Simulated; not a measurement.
**Re3Hg: one candidate structure**

Aim: relax Re3Hg from this start, Cu3Au (L1_2) type (Pm-3m, No. 221), and see where it ends.

Method: DFT PBE, scalar-relativistic, plane waves, PAW.

## 1. Starting point

Symmetry: Pm-3m, No. 221, cubic system. Conventional cell: a = 4.053 Å, b = 4.053 Å, c = 4.053 Å, α = 90.00°, β = 90.00°, γ = 90.00°. Re (site symmetry 4/mmm) has 8 Re at 2.87 Å and 4 Hg at 2.87 Å as nearest neighbours. Hg (site symmetry m-3m) has 12 Re at 2.87 Å as nearest neighbours.

As a file:

```
CELL_PARAMETERS angstrom
4.05347 0.00000 0.00000
0.00000 4.05347 0.00000
0.00000 0.00000 4.05347
ATOMIC_POSITIONS crystal
Re 0.00000 0.50000 0.50000
Re 0.50000 0.00000 0.50000
Re 0.50000 0.50000 0.00000
Hg 0.00000 0.00000 0.00000
```

## 2. Quick check of gap, pressure and forces

input.yaml

```yaml
crystal:
  lattice:
    - [4.053471528, 0.0, 0.0]
    - [0.0, 4.053471528, 0.0]
    - [0.0, 0.0, 4.053471528]
  atoms:
    - { symbol: Re, position: [0.0, 0.5, 0.5] }
    - { symbol: Re, position: [0.5, 0.0, 0.5] }
    - { symbol: Re, position: [0.5, 0.5, 0.0] }
    - { symbol: Hg, position: [0.0, 0.0, 0.0] }
basis:
  ecutwfc: 420
kpoints:
  mp_grid: { grid: [4, 4, 4] }
hamiltonian:
  xc: pbe
scf:
  occupations: { method: gaussian, width: 0.1 }
  lower_state_search: "off"
output:
  forces: true
  stress: true
  eigenvalues: true
```

Command:

```
dft run input.yaml --threads 1 --pin off --max-ram 2560MiB --backend cpu --events-out ev --progress --plain --runs-dir out
```

What it wrote, shortened:

```text
Warning: RAYON_NUM_THREADS=1 ignored (pool sized by the plan → 1); use --threads N
[...]
Pseudopotentials: kind: paw
Pseudopotential: Re, paw, valence charge 15, recommended cutoff 420 eV (normal), Re.paw
Pseudopotential: Hg, paw, valence charge 20, recommended cutoff 420 eV (normal), Hg.paw
Functional definition: PBE
[...]
Crystal: 4 atoms, lattice volume = 66.601 Å³
Basis set: ecut = 420 eV, 1309 PW (Γ), exchange–correlation on 60×60×60 points (8 copies of the dense FFT grid, shifted against one another)
Bands: 39, of which v1, the nominal top of the filled ones, is band 33 counted from 1 (32 counted from 0)
Symmetry: 48 space group operations
Space group: Pm-3m (ITA 221), of the structure as read, at distance tolerance 4.1e-5 Å
[...]
SCF converged after 6 iterations
Free energy (F): -46414.366961 eV
[...]
E sigma→0 (E₀):  -46414.356070 eV
Entropy (-TS):   -0.021781 eV (-5.445 meV/atom)
Fermi energy:    22.105865 eV
[...]
--- Forces (eV/Å), atoms counted from 1 ---
  atom   1  Re     0.00000000    -0.00000000     0.00000000
  atom   2  Re    -0.00000000    -0.00000000     0.00000000
  atom   3  Re    -0.00000000     0.00000000    -0.00000000
  atom   4  Hg    -0.00000000     0.00000000     0.00000000
[...]
--- Stress (GPa, compression-positive) ---
      -12.314020      -0.000000       0.000000
        0.000000     -12.314020       0.000000
        0.000000       0.000000     -12.314020
  P = ⅓ Tr σ = -12.3140 GPa (-123.140 kbar)
--- Band table (eV; the first three rows and the last of 10) ---
[...]
```

Run time: 0.79 s. Hardware: 1 thread of Intel Xeon 6975P-C (Granite Rapids), shared host; peak memory 0.35 GiB.

From the probe: pressure -12.3 GPa, largest force 0.00 eV/Å, gap on this mesh none (metal). Stress or forces are large, so a loose relaxation on a coarse mesh comes first.

## 3. Coarse relaxation

input.yaml: that of step 2 with these lines changed.

```diff
@@ -23 +23,6 @@
   eigenvalues: true
+relax:
+  adjacent_minimum: "off"
+  f_tol: 0.04
+  max_steps: 70
+  cell: { stress_tol: 0.4 }
```

Command:

```
dft run input.yaml --threads 1 --pin off --max-ram 2560MiB --backend cpu --events-out ev --progress --plain --runs-dir out
```

What it wrote:

```text
Warning: RAYON_NUM_THREADS=1 ignored (pool sized by the plan → 1); use --threads N
Engine: dft, x86_64-unknown-linux-gnu
[... 4 set-up lines as earlier in the session ...]
  parameter kappa = 0.804
  parameter beta = 0.06672455060314922
  exchange = pbe_x(kappa = kappa, mu = beta*pi^2/3)
  correlation = pbe_c(beta = beta)
Crystal: 4 atoms, lattice volume = 66.601 Å³
Basis set: ecut = 420 eV, 1309 PW (Γ), exchange–correlation on 60×60×60 points (8 copies of the dense FFT grid, shifted against one another)
Bands: 39, of which v1, the nominal top of the filled ones, is band 33 counted from 1 (32 counted from 0)
[... 2 set-up lines as earlier in the session ...]
k-points: 10 of 64
Non-local potential: Re, projectors of the file, l = 0: 3, l = 1: 2, l = 2: 2, l = 3: 1
Non-local potential: Hg, projectors of the file, l = 0: 3, l = 1: 2, l = 2: 2, l = 3: 1
PAW form: soft (Blöchl's): semilocal exchange-correlation on the pseudo side does not see the compensation charge
PAW one-centre angular grid: Re, 590 points (default); XC on 64 Gauss nodes
PAW one-centre angular grid: Hg, 590 points (default); XC on 64 Gauss nodes
Initial density: superposition of atomic densities (neutral atoms: chi_scale 0, normalization atom), corrected by the library's trained network
Initial wavefunctions: pseudopotential atomic-orbital guess
Functional: x = pbe(κ = 0.804, μ = 0.2195149727645171), c = pbe(β = 0.06672455060314922)
SCF iter   1: F=—  HF=-46414.368660 eV  |F-HF|=—  |Δ(HF+E_count)|=         —  Δρ=7.73e-3  dr2=2.47e-2  ethr=1.77e-3  ⟨swp⟩=5.3  Hψ=1240  notcnv=0
preconditioner: auto → Kerker (q_TF=auto, 2.717 Å⁻¹)  [metal: Δε(μ)=0.039 eV  Ē_g=6.475 eV  σ=0.100 eV  W_gap=0.22  n_scr=26 (ndim 8)  ℏωp=26.1 eV  f_vac=0.000  D(μ)=4.22/eV (n_scr^D=32)]
SCF iter   2: F=—  HF=-46414.368215 eV  |F-HF|=—  |Δ(HF+E_count)|=   4.44e-4  Δρ=4.21e-3  dr2=7.95e-3  ethr=3.80e-5  ⟨swp⟩=1.9  Hψ=526  notcnv=0
SCF iter   3: F=—  HF=-46414.367049 eV  |F-HF|=—  |Δ(HF+E_count)|=   1.17e-3  Δρ=6.20e-4  dr2=3.23e-4  ethr=1.22e-5  ⟨swp⟩=2.0  Hψ=475  notcnv=0
SCF iter   4: F=—  HF=-46414.366978 eV  |F-HF|=—  |Δ(HF+E_count)|=   7.07e-5  Δρ=1.57e-4  dr2=1.44e-5  ethr=4.97e-7  ⟨swp⟩=2.0  Hψ=498  notcnv=0
SCF iter   5: F=—  HF=-46414.366961 eV  |F-HF|=—  |Δ(HF+E_count)|=   1.77e-5  Δρ=2.81e-5  dr2=6.44e-7  ethr=2.22e-8  ⟨swp⟩=2.0  Hψ=480  notcnv=0
SCF iter   6: F=-46414.366961 eV  HF=-46414.366961 eV  |F-HF|=6.10e-9  |Δ(HF+E_count)|=   7.70e-8  Δρ=5.65e-6  dr2=1.80e-8  ethr=1.54e-10  ⟨swp⟩=5.3  Hψ=1375  notcnv=0
SCF 1 converged in 6 iterations: F = -46414.366961 eV  dr2 = 1.80e-8
relax step   1: F+E_penalty+E_count = -46414.36696063 eV  Δ(F+E_penalty+E_count) = +0.000e0 eV  max|allowed force component| = 2.966e-29 eV/Å  Δτ_max = 0.0000 Å  P = -12.314 GPa  Ω = 66.601 Å³  (6 SCF iters, dr2 threshold 1.00e-7 eV, accepted)
Crystal: 4 atoms, lattice volume = 57.328 Å³
Basis set: ecut = 420 eV, 1141 PW (Γ), exchange–correlation on 60×60×60 points (8 copies of the dense FFT grid, shifted against one another)
Initial density: handed on by an earlier stage of this run
Initial wavefunctions: those handed on with the density
iter 1 solved again at ethr=1.08e-3 eV; its pass at ethr=3.10e-3 eV (dr2=7.04e-1 eV) is discarded
SCF iter   1: F=—  HF=-46414.088477 eV  |F-HF|=—  |Δ(HF+E_count)|=         —  Δρ=2.42e-2  dr2=7.09e-1  ethr=1.08e-3  ⟨swp⟩=1.0  Hψ=1821  notcnv=0
preconditioner: auto → Resta (q_TF=auto, 2.786 Å⁻¹)  ε∞=15.4  [insulator: Δε(μ)=0.251 eV  Ē_g=7.429 eV  σ=0.100 eV  W_gap=0.69  n_scr=18 (ndim 8)  ℏωp=28.2 eV  f_vac=0.000  D(μ)=2.20/eV (n_scr^D=18)  ε∞_Penn≈15.4]
SCF iter   2: F=—  HF=-46413.965726 eV  |F-HF|=—  |Δ(HF+E_count)|=   1.23e-1  Δρ=1.18e-2  dr2=2.04e-1  ethr=1.08e-3  ⟨swp⟩=2.0  Hψ=449  notcnv=0
SCF iter   3: F=—  HF=-46413.912274 eV  |F-HF|=—  |Δ(HF+E_count)|=   5.35e-2  Δρ=2.85e-3  dr2=9.38e-3  ethr=3.14e-4  ⟨swp⟩=2.0  Hψ=586  notcnv=0  defer=1
SCF iter   4: F=—  HF=-46413.909223 eV  |F-HF|=—  |Δ(HF+E_count)|=   3.05e-3  Δρ=5.01e-4  dr2=9.36e-5  ethr=1.44e-5  ⟨swp⟩=2.0  Hψ=546  notcnv=0  defer=1
SCF iter   5: F=—  HF=-46413.909161 eV  |F-HF|=—  |Δ(HF+E_count)|=   6.18e-5  Δρ=9.21e-5  dr2=4.61e-6  ethr=1.44e-7  ⟨swp⟩=2.0  Hψ=695  notcnv=0  defer=1
SCF iter   6: F=-46413.909161 eV  HF=-46413.909161 eV  |F-HF|=1.08e-8  |Δ(HF+E_count)|=   6.10e-7  Δρ=1.02e-5  dr2=4.94e-8  ethr=6.15e-10  ⟨swp⟩=7.5  Hψ=1537  notcnv=0
SCF 2 converged in 6 iterations: F = -46413.909161 eV  dr2 = 4.94e-8
relax step   2: F+E_penalty+E_count = -46413.90916068 eV  Δ(F+E_penalty+E_count) = +4.578e-1 eV  max|allowed force component| = 5.506e-30 eV/Å  Δτ_max = 0.0000 Å  P = +35.022 GPa  Ω = 57.328 Å³  energy of the carried Pulay correction = +7.183e-3 eV  (6 SCF iters, dr2 threshold 4.00e-7 eV, rejected (line search))
Crystal: 4 atoms, lattice volume = 63.912 Å³
Basis set: ecut = 420 eV, 1237 PW (Γ), exchange–correlation on 60×60×60 points (8 copies of the dense FFT grid, shifted against one another)
iter 1 solved again at ethr=6.99e-4 eV; its pass at ethr=3.10e-3 eV (dr2=4.54e-1 eV) is discarded
SCF iter   1: F=—  HF=-46414.617401 eV  |F-HF|=—  |Δ(HF+E_count)|=         —  Δρ=1.80e-2  dr2=4.58e-1  ethr=6.99e-4  ⟨swp⟩=1.0  Hψ=1672  notcnv=0
preconditioner: auto → Kerker (q_TF=auto, 2.736 Å⁻¹)  [metal: Δε(μ)=0.084 eV  Ē_g=7.056 eV  σ=0.100 eV  W_gap=0.40  n_scr=26 (ndim 8)  ℏωp=26.7 eV  f_vac=0.000  D(μ)=4.03/eV (n_scr^D=32)]
SCF iter   2: F=—  HF=-46414.537740 eV  |F-HF|=—  |Δ(HF+E_count)|=   7.97e-2  Δρ=9.22e-3  dr2=1.53e-1  ethr=6.99e-4  ⟨swp⟩=2.0  Hψ=406  notcnv=0
SCF iter   3: F=—  HF=-46414.498356 eV  |F-HF|=—  |Δ(HF+E_count)|=   3.94e-2  Δρ=2.75e-3  dr2=6.61e-3  ethr=2.35e-4  ⟨swp⟩=2.0  Hψ=587  notcnv=0
SCF iter   4: F=—  HF=-46414.496299 eV  |F-HF|=—  |Δ(HF+E_count)|=   2.06e-3  Δρ=4.50e-4  dr2=2.80e-4  ethr=1.02e-5  ⟨swp⟩=2.2  Hψ=694  notcnv=0
SCF iter   5: F=—  HF=-46414.496242 eV  |F-HF|=—  |Δ(HF+E_count)|=   5.68e-5  Δρ=1.21e-4  dr2=7.03e-6  ethr=4.31e-7  ⟨swp⟩=2.0  Hψ=522  notcnv=0
SCF iter   6: F=—  HF=-46414.496211 eV  |F-HF|=—  |Δ(HF+E_count)|=   3.15e-5  Δρ=2.04e-5  dr2=2.98e-7  ethr=1.08e-8  ⟨swp⟩=2.0  Hψ=520  notcnv=0
SCF iter   7: F=—  HF=-46414.496202 eV  |F-HF|=—  |Δ(HF+E_count)|=   9.30e-6  Δρ=6.17e-6  dr2=2.26e-8  ethr=4.58e-10  ⟨swp⟩=2.1  Hψ=498  notcnv=0
SCF iter   8: F=-46414.496202 eV  HF=-46414.496202 eV  |F-HF|=5.09e-11  |Δ(HF+E_count)|=   3.70e-9  Δρ=1.01e-6  dr2=4.66e-10  ethr=3.94e-12  ⟨swp⟩=4.9  Hψ=1300  notcnv=0
SCF 3 converged in 8 iterations: F = -46414.496202 eV  dr2 = 4.66e-10
relax step   3: F+E_penalty+E_count = -46414.49620151 eV  Δ(F+E_penalty+E_count) = -1.292e-1 eV  max|allowed force component| = 5.417e-29 eV/Å  Δτ_max = 0.0000 Å  P = -2.446 GPa  Ω = 63.912 Å³  energy of the carried Pulay correction = +1.977e-3 eV  (8 SCF iters, accepted)
Crystal: 4 atoms, lattice volume = 63.279 Å³
iter 1 solved again at ethr=4.65e-6 eV; its pass at ethr=3.10e-3 eV (dr2=3.02e-3 eV) is discarded
SCF iter   1: F=—  HF=-46414.501957 eV  |F-HF|=—  |Δ(HF+E_count)|=         —  Δρ=1.60e-3  dr2=3.41e-3  ethr=4.65e-6  ⟨swp⟩=2.8  Hψ=1660  notcnv=0
preconditioner: auto → Kerker (q_TF=auto, 2.741 Å⁻¹)  [metal: Δε(μ)=0.087 eV  Ē_g=6.870 eV  σ=0.100 eV  W_gap=0.46  n_scr=26 (ndim 8)  ℏωp=26.8 eV  f_vac=0.000  D(μ)=3.54/eV (n_scr^D=32)]
SCF iter   2: F=—  HF=-46414.501392 eV  |F-HF|=—  |Δ(HF+E_count)|=   5.65e-4  Δρ=7.84e-4  dr2=1.07e-3  ethr=4.65e-6  ⟨swp⟩=1.2  Hψ=393  notcnv=0
SCF iter   3: F=—  HF=-46414.501119 eV  |F-HF|=—  |Δ(HF+E_count)|=   2.73e-4  Δρ=2.24e-4  dr2=7.11e-5  ethr=1.64e-6  ⟨swp⟩=2.0  Hψ=515  notcnv=0
SCF iter   4: F=—  HF=-46414.501060 eV  |F-HF|=—  |Δ(HF+E_count)|=   5.86e-5  Δρ=5.17e-5  dr2=1.45e-6  ethr=1.09e-7  ⟨swp⟩=2.0  Hψ=541  notcnv=0
iter 5 did not close the SCF: its close was put off for the readings that it lacked (scf_convergence_deferred on its scf_iter line)
SCF iter   5: F=-46414.501060 eV  HF=-46414.501060 eV  |F-HF|=5.46e-8  |Δ(HF+E_count)|=   3.57e-7  Δρ=1.16e-5  dr2=9.58e-8  ethr=2.24e-9  ⟨swp⟩=2.0  Hψ=712  notcnv=0
SCF iter   6: F=-46414.501060 eV  HF=-46414.501060 eV  |F-HF|=1.46e-9  |Δ(HF+E_count)|=   1.53e-8  Δρ=2.05e-6  dr2=3.28e-9  ethr=1.47e-10  ⟨swp⟩=2.1  Hψ=1134  notcnv=0
SCF 4 converged in 6 iterations: F = -46414.501060 eV  dr2 = 3.28e-9
relax step   4: F+E_penalty+E_count = -46414.50105977 eV  Δ(F+E_penalty+E_count) = -4.858e-3 eV  max|allowed force component| = 5.259e-30 eV/Å  Δτ_max = 0.0000 Å  P = +0.255 GPa  Ω = 63.279 Å³  energy of the carried Pulay correction = +2.455e-3 eV  (6 SCF iters, dr2 threshold 4.00e-7 eV, accepted)
Basis set: ecut = 420 eV, 1237 PW (Γ), exchange–correlation on 54×54×54 points (8 copies of the dense FFT grid, shifted against one another)
Initial wavefunctions: pseudopotential atomic-orbital guess (no wavefunctions were taken with the density)
iter 1 solved again at ethr=1.84e-8 eV; its pass at ethr=3.10e-3 eV (dr2=1.19e-5 eV) is discarded
SCF iter   1: F=—  HF=-46414.498404 eV  |F-HF|=—  |Δ(HF+E_count)|=         —  Δρ=2.08e-4  dr2=3.99e-6  ethr=1.84e-8  ⟨swp⟩=4.2  Hψ=2344  notcnv=0
preconditioner: auto → Kerker (q_TF=auto, 2.741 Å⁻¹)  [metal: Δε(μ)=0.073 eV  Ē_g=6.888 eV  σ=0.100 eV  W_gap=0.39  n_scr=26 (ndim 8)  ℏωp=26.8 eV  f_vac=0.000  D(μ)=3.68/eV (n_scr^D=32)]
SCF iter   2: F=—  HF=-46414.498349 eV  |F-HF|=—  |Δ(HF+E_count)|=   5.52e-5  Δρ=1.09e-4  dr2=1.03e-6  ethr=6.13e-9  ⟨swp⟩=2.0  Hψ=632  notcnv=0
SCF iter   3: F=—  HF=-46414.498349 eV  |F-HF|=—  |Δ(HF+E_count)|=   3.18e-7  Δρ=6.81e-6  dr2=7.51e-9  ethr=1.59e-9  ⟨swp⟩=2.5  Hψ=748  notcnv=0
iter 4 did not close the SCF: its close was put off for the readings that it lacked (scf_convergence_deferred on its scf_iter line)
SCF iter   4: F=-46414.498349 eV  HF=-46414.498349 eV  |F-HF|=2.04e-10  |Δ(HF+E_count)|=   4.63e-9  Δρ=1.19e-6  dr2=5.31e-10  ethr=1.16e-11  ⟨swp⟩=2.1  Hψ=527  notcnv=0
iter 5 did not close the SCF: its close was put off for the readings that it lacked (scf_convergence_deferred on its scf_iter line)
SCF iter   5: F=-46414.498349 eV  HF=-46414.498349 eV  |F-HF|=2.91e-11  |Δ(HF+E_count)|=  7.28e-11  Δρ=1.82e-7  dr2=3.73e-11  ethr=1.00e-12  ⟨swp⟩=2.2  Hψ=585  notcnv=0
SCF iter   6: F=-46414.498349 eV  HF=-46414.498349 eV  |F-HF|=7.28e-12  |Δ(HF+E_count)|=    0.00e0  Δρ=4.31e-8  dr2=1.74e-12  ethr=1.00e-12  ⟨swp⟩=2.0  Hψ=945  notcnv=0
SCF 5 converged in 6 iterations: F = -46414.498349 eV  dr2 = 1.74e-12
relax step   5: F+E_penalty+E_count = -46414.49834898 eV  Δ(F+E_penalty+E_count) = +2.711e-3 eV  max|allowed force component| = 4.799e-30 eV/Å  Δτ_max = 0.0000 Å  P = +0.258 GPa  Ω = 63.279 Å³  stress off target by 2.58e-1 GPa  SCF on the basis re-selected at this cell (its energy is not comparable with the rows above)  (6 SCF iters)
basis re-selected at this cell: Δ(F+E_penalty+E_count) = +2.711e-3 eV, ΔP = +0.003 GPa vs the last step (what re-selecting the basis moved, of the pressure what is left beyond the Pulay correction that the steps carried, after the strain that the cell walked since its last selection, with what the two solves' SCF thresholds leave and, on support functions, any second-order correction that the steps lacked; it is no measure of the basis error at this ecutwfc). The dense FFT grid was sized anew with the basis: this SCF ran on 27×27×27 points, the steps before it on 30×30×30, so part of this shift can come from that change (see relax.cell in the input reference). This SCF's stress stands 2.58e-1 GPa from its target on what of the cell is left free (relax.cell.stress_tol is 4.00e-1 GPa) and its largest allowed force component is 4.80e-30 eV/Å (relax.f_tol is 4.00e-2 eV/Å): within both
SCF converged after 6 iterations
Free energy (F): -46414.498349 eV
Harris-Foulkes:  -46414.498349 eV  (|F-HF|=7.28e-12)
Internal energy: -46414.479959 eV  (E = F + TS)
E sigma→0 (E₀):  -46414.489154 eV
Entropy (-TS):   -0.018390 eV (-4.597 meV/atom)
Fermi energy:    23.537599 eV
--- Per-component energies (eV) ---
  E_band       = -520.161936
  E_kinetic    = 2221.742594
  E_local      = -4436.049840  (includes V_loc(G=0)·N_el)
  E_nonlocal   = 218.099346
  E_hartree    = 1757.567505
  E_xc         = -1431.283932
  E_vxc        = -1173.725598  (∫ρ·V_xc dr)
  E_paw        = -35918.450975  (= ΣΔE_a)
  E_vpaw       = -865.364191  (= ΣTr[D̂ρ^β])
  E_aug_tail   = 0.000705  (compensation charges beyond the density's cutoff)
  E_ewald      = -8826.105363
  E_smearing   = -0.018390  (= −TS)
  E_closure    = 0.000000  (closes the sum)
  Σ components = -46414.498349   (vs F -46414.498349, Δ=0.00e0)
--- Forces (eV/Å), atoms counted from 1 ---
  atom   1  Re    -0.00000000     0.00000000    -0.00000000
  atom   2  Re    -0.00000000     0.00000000    -0.00000000
  atom   3  Re     0.00000000    -0.00000000    -0.00000000
  atom   4  Hg     0.00000000    -0.00000000     0.00000000
  max |Σ_I F_I| component: 5.00e-30 eV/Å
--- Stress (GPa, compression-positive) ---
        0.257642       0.000000       0.000000
        0.000000       0.257642      -0.000000
        0.000000      -0.000000       0.257642
  P = ⅓ Tr σ = 0.2576 GPa (2.576 kbar)
--- Band table (eV; the first three rows and the last of 10) ---
  k-point 0: bands = ["-93.2196", "-57.0781", "-56.9936", "-56.9936", "-41.6341", "-41.6341", "-41.6341", "-19.2496", "-19.2496", "-19.2496", "-18.8896", "-18.8896", "-18.8896", "-18.5969", "-18.5969", "-18.5969", "12.1980", "13.7184", "13.7184", "14.1144", "14.1144", "14.1144", "16.4451", "19.2959", "19.2959", "19.2959", "20.2267", "20.2267", "23.8118", "23.8118", "23.8118", "24.1160", "24.1160", "24.1160", "25.0895", "25.0895", "26.2555", "27.0354", "27.0354"]
  k-point 1: bands = ["-93.2196", "-57.0674", "-57.0044", "-56.9935", "-41.6342", "-41.6340", "-41.6340", "-19.1998", "-19.1998", "-19.1686", "-18.9082", "-18.9082", "-18.8955", "-18.6966", "-18.6327", "-18.6327", "12.9968", "13.9819", "14.0819", "14.2101", "14.3629", "14.3629", "16.9676", "19.0537", "19.1589", "19.4871", "19.4871", "20.6547", "21.8074", "21.8074", "22.3420", "23.5680", "24.0263", "24.3576", "24.3576", "24.6741", "25.3458", "27.0393", "28.2926"]
  k-point 2: bands = ["-93.2196", "-57.0500", "-57.0217", "-56.9935", "-41.6344", "-41.6340", "-41.6340", "-19.1313", "-19.1313", "-19.0131", "-18.9445", "-18.9445", "-18.9015", "-18.8708", "-18.6695", "-18.6695", "13.9662", "14.2609", "14.3123", "14.6587", "14.6587", "15.6957", "15.8072", "18.1908", "19.0097", "19.3942", "19.3942", "21.5302", "21.5302", "21.5368", "21.6399", "22.4919", "23.0226", "23.0794", "23.0794", "23.3552", "25.1026", "27.0431", "28.3496"]
  k-point 9: bands = ["-93.2196", "-57.0215", "-57.0215", "-57.0215", "-41.6350", "-41.6350", "-41.6350", "-19.4110", "-19.2262", "-19.2262", "-19.2262", "-18.6701", "-18.6701", "-18.6701", "-18.5854", "-18.5854", "13.7883", "13.7883", "13.7883", "14.8834", "14.9176", "14.9176", "18.6512", "18.6512", "18.6512", "20.9545", "20.9545", "20.9545", "21.6471", "21.6471", "21.6471", "23.0680", "23.5739", "23.5739", "23.5739", "24.3325", "24.3325", "26.3434", "26.3434"]
--- Relaxed structure (4 steps of the walk, 3 accepted, 1 SCFs on fresh bases) ---
  F+E_penalty+E_count = -46414.49834898 eV   max|allowed force component| = 4.799e-30 eV/Å   (the final SCF, on the basis selected at the relaxed cell)
  cell:  # Å, volume = 63.2793 Å³
    - [3.9849291907856124, 1.925929944387236e-34, -4.49383653690355e-34]
    - [-4.574083617919684e-34, 3.9849291907856124, 0.0]
    - [-5.7777898331617076e-34, 0.0, 3.9849291907856124]
  atoms:
    - { symbol: Re, position: [4.90078137242505e-47, 0.5, 0.5] }
    - { symbol: Re, position: [0.5, -3.458557534859301e-48, 0.5] }
    - { symbol: Re, position: [0.5, 0.5, 2.4696345921251888e-48] }
    - { symbol: Hg, position: [-1.666060314383477e-46, 2.503873150626975e-48, 1.5754707464619165e-48] }
```

It took 4.6 s on 1 thread of Intel Xeon 6975P-C (Granite Rapids), shared host; peak memory 0.37 GiB.

Relaxation path:

| step | E - E(step 1) (eV/cell) | largest force component (eV/Å) | pressure (GPa) | volume (Å³) |
| --- | --- | --- | --- | --- |
| 1 | 0.0000 | 0.0000 | -12.31 | 66.60 |
| 2 | 0.4578 | 0.0000 | 35.02 | 57.33 |
| 3 | -0.1292 | 0.0000 | -2.45 | 63.91 |
| 4 | -0.1341 | 0.0000 | 0.25 | 63.28 |
| 5 | -0.1314 | 0.0000 | 0.26 | 63.28 |

Step 1 is the start. Step 5 repeats the geometry before it on a plane-wave basis chosen anew for that cell, so its energy need not be comparable with the rows above. Step 2 was tried and not accepted.

|  | before | after | change |
| --- | --- | --- | --- |
| a (Å) | 4.053 | 3.985 | -1.7 % |
| b (Å) | 4.053 | 3.985 | -1.7 % |
| c (Å) | 4.053 | 3.985 | -1.7 % |
| volume (Å³/atom) | 16.65 | 15.82 | -5.0 % |
| shortest distance (Å) | 2.866 | 2.818 | -1.7 % |
| space group (0.01 Å) | Pm-3m | Pm-3m | same |

Forces and stress were held to the start's 48 operations: a distortion of lower symmetry was not tested.

[end of part 1 of 3]
